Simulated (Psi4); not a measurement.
# GeSe (Germanium monoselenide): M06-L/aug-cc-pVTZ

Aim: the energy change on altering one bond length of GeSe (Germanium monoselenide) at M06-L/aug-cc-pVTZ, from 2 runs. 

The calculation is run with Psi4 1.11.

1 further run of the same task is left out (set aside as unsound or not needed).

### 1 The system as given

The species is GeSe (2 atoms), meant as a singlet with charge 0. As SMILES, `[Ge-]#[Se+]`. Geometry: the measured bond length.

Bond lengths: Ge1–Se2 2.135 Å.

### 2 A single-point energy at M06-L/aug-cc-pVTZ

File input.dat:

```
memory 1600 mb

molecule {
  0 1
  Ge     0.00000000     0.00000000     0.00000000
  Se     0.00000000     0.00000000     4.03386419
  units bohr
  symmetry c1
  no_reorient
  no_com
}

set {
  reference            rks
  puream               true
  e_convergence        1e-09
  d_convergence        1e-08
  scf_type             pk
  dft_radial_points    99
  dft_spherical_points 590
}

E, wfn = energy("m06-l/aug-cc-pVTZ", return_wfn=True)
oeprop(wfn, "WIBERG_LOWDIN_INDICES", "QUADRUPOLE", "DIPOLE", title="M06-L")
```

Run with:

```console
psi4 -n 1 input.dat output.dat
```

output.dat:

```text
[...]
  Running in c1 symmetry.
[...]
  Nuclear repulsion =  269.716566734488879
[...]
  Multiplicity = 1
[...]
  Nalpha       = 33
  Nbeta        = 33
[...]
    Number of basis functions: 118
[...]
   @RKS iter   1: -4476.99283822852158   -4.17853e+00   2.21104e-02 ADIIS/DIIS
[...]
   @RKS iter  13: -4478.54252106610693   -1.36424e-11   5.19812e-09 DIIS
[...]
    Orbital Energies [Eh]
    ---------------------
    Doubly Occupied:
       1A   -453.179274     2A   -398.099219     3A    -57.956958
       4A    -51.901009     5A    -51.901009     6A    -51.900282
       7A    -49.698759     8A    -44.118526     9A    -44.118526
      10A    -44.115845    11A     -7.811867    12A     -6.236444
      13A     -5.697536    14A     -5.697536    15A     -5.695681
      16A     -4.359952    17A     -4.359952    18A     -4.351546
      19A     -2.012172    20A     -2.012171    21A     -2.010934
      22A     -2.010661    23A     -2.010661    24A     -1.149993
      25A     -1.149993    26A     -1.144264    27A     -1.144264
      28A     -1.144256    29A     -0.641707    30A     -0.417684
      31A     -0.243742    32A     -0.243343    33A     -0.243343
[...]
  @RKS Final Energy: -4478.54252106610693
   => Energetics <=
    Nuclear Repulsion Energy =            269.7165667344888789
    One-Electron Energy =               -6777.7079365756380867
    Two-Electron Energy =                2195.5679102603080537
    DFT Exchange-Correlation Energy =    -166.1190614852655756
    Empirical Dispersion Energy =           0.0000000000000000
    VV10 Nonlocal Energy =                  0.0000000000000000
    Total Energy =                      -4478.5425210661069286
[...]
 Multipole Moments:
 ------------------------------------------------------------------------------------
     Multipole            Electronic (a.u.)      Nuclear  (a.u.)        Total (a.u.)
 ------------------------------------------------------------------------------------
 L = 1.  Multiply by 2.5417464519 to convert [e a0] to [Debye]
 Dipole X            :          0.0000000            0.0000000            0.0000000
 Dipole Y            :         -0.0000000            0.0000000           -0.0000000
 Dipole Z            :       -137.7789500          137.1513825           -0.6275675
 Magnitude           :                                                    0.6275675
 L = 2.  Multiply by 1.3450342976 to convert [e a0^2] to [Debye ang]
 Quadrupole XX       :        -26.0257196            0.0000000          -26.0257196
 Quadrupole XY       :          0.0000000            0.0000000            0.0000000
[...]
```

Wall time 42 s (1 thread of AMD EPYC 9B45 (Zen 5), shared host); peak memory 1.5 GiB.

### 3 The distorted shape: energy and forces at M06-L/aug-cc-pVTZ

File run_ase.py:

```python
import numpy as np
from ase.calculators.psi4 import Psi4
from ase import Atoms

a = Atoms(['Ge', 'Se'], positions=[
    [0.000000, 0.000000, -0.320171],
    [0.000000, 0.000000, 2.134629],
])
calc = Psi4(atoms=a, method='m06-l', basis='aug-cc-pVTZ', memory='1600MB', num_threads=1, charge=0, multiplicity=1, label='gese')
calc.psi4.set_options({'puream': True, 'e_convergence': 1e-09, 'd_convergence': 1e-08, 'scf_type': 'pk', 'dft_radial_points': 99, 'dft_spherical_points': 590})
a.calc = calc

forces = a.get_forces()
print(f'energy: {a.get_potential_energy():.6f} eV')
print('forces / eV A^-1')
print(np.round(forces, 5))
```

Run with:

```console
python run_ase.py
```

gese.dat:

```text
[...]
  Running in c1 symmetry.
[...]
  Nuclear repulsion =  234.538375920221654
[...]
  Multiplicity = 1
[...]
  Nalpha       = 33
  Nbeta        = 33
[...]
    Number of basis functions: 118
[...]
   @RKS iter   1: -4476.99515093806349   -4.48354e+00   2.18130e-02 DIIS/ADIIS
[...]
   @RKS iter  17: -4478.51670745273623    3.63798e-12   3.40187e-09 DIIS
[...]
    Orbital Energies [Eh]
    ---------------------
    Doubly Occupied:
       1A   -453.179369     2A   -398.125820     3A    -57.955296
       4A    -51.899363     5A    -51.899299     6A    -51.899299
       7A    -49.723219     8A    -44.143015     9A    -44.143015
      10A    -44.140992    11A     -7.808282    12A     -6.259056
      13A     -5.693306    14A     -5.693306    15A     -5.693294
      16A     -4.382226    17A     -4.382226    18A     -4.374647
      19A     -2.007558    20A     -2.007557    21A     -2.007350
      22A     -2.007331    23A     -2.007331    24A     -1.171841
      25A     -1.171841    26A     -1.166172    27A     -1.166172
      28A     -1.164407    29A     -0.604428    30A     -0.433991
      31A     -0.244923    32A     -0.220166    33A     -0.220166
[...]
  @RKS Final Energy: -4478.51670745273623
   => Energetics <=
    Nuclear Repulsion Energy =            234.5383759202216538
    One-Electron Energy =               -6706.9270525914107566
    Two-Electron Energy =                2159.8904233451539767
    DFT Exchange-Correlation Energy =    -166.0184541267007319
    Empirical Dispersion Energy =           0.0000000000000000
    VV10 Nonlocal Energy =                  0.0000000000000000
    Total Energy =                      -4478.5167074527362274
[...]
 Multipole Moments:
 ------------------------------------------------------------------------------------
     Multipole            Electronic (a.u.)      Nuclear  (a.u.)        Total (a.u.)
 ------------------------------------------------------------------------------------
 L = 1.  Multiply by 2.5417464519 to convert [e a0] to [Debye]
 Dipole X            :         -0.0000000            0.0000000           -0.0000000
 Dipole Y            :         -0.0000000            0.0000000           -0.0000000
 Dipole Z            :          0.1996067           -1.3270592           -1.1274525
 Magnitude           :                                                    1.1274525
[...]
  -Total Gradient:
     Atom            X                  Y                   Z
    ------   -----------------  -----------------  -----------------
       1       -0.000000000002     0.000000000002    -0.073261179955
       2        0.000000000005     0.000000000003     0.073333016186
[...]
```

The script printed:

```text
energy: -121866.646943 eV
forces / eV A^-1
[[ 0.      -0.       3.76724]
 [-0.      -0.      -3.77094]]
```

It took 3.4 min on 1 thread of AMD EPYC 9B45 (Zen 5), shared host; peak memory 1.5 GiB.

### 4 Outcome

Level: M06-L/aug-cc-pVTZ.

| quantity | value |
| --- | --- |
| first shape: total energy | -4478.54252 Eh |
| first shape: dipole moment | 1.60 D |
| first shape: HOMO energy | -6.62 eV |
| first shape: LUMO energy | -2.84 eV |
| first shape: HOMO–LUMO gap | 3.78 eV |
| distorted shape: total energy | -4478.51671 Eh |
| distorted shape: dipole moment | 2.87 D |
| distorted shape: HOMO energy | -5.99 eV |
| distorted shape: LUMO energy | -3.51 eV |
| distorted shape: HOMO–LUMO gap | 2.48 eV |
| distorted shape: largest force on an atom | 3.771 eV/Å |
| energy change with the Ge1–Se2 bond stretched from 2.135 to 2.455 Å | 0.702 eV |

In words: With the Ge1–Se2 bond stretched from 2.135 to 2.455 Å the energy rises by 0.70 eV (16.2 kcal/mol). The first shape isn't relaxed at this level, so the change isn't measured from a minimum.
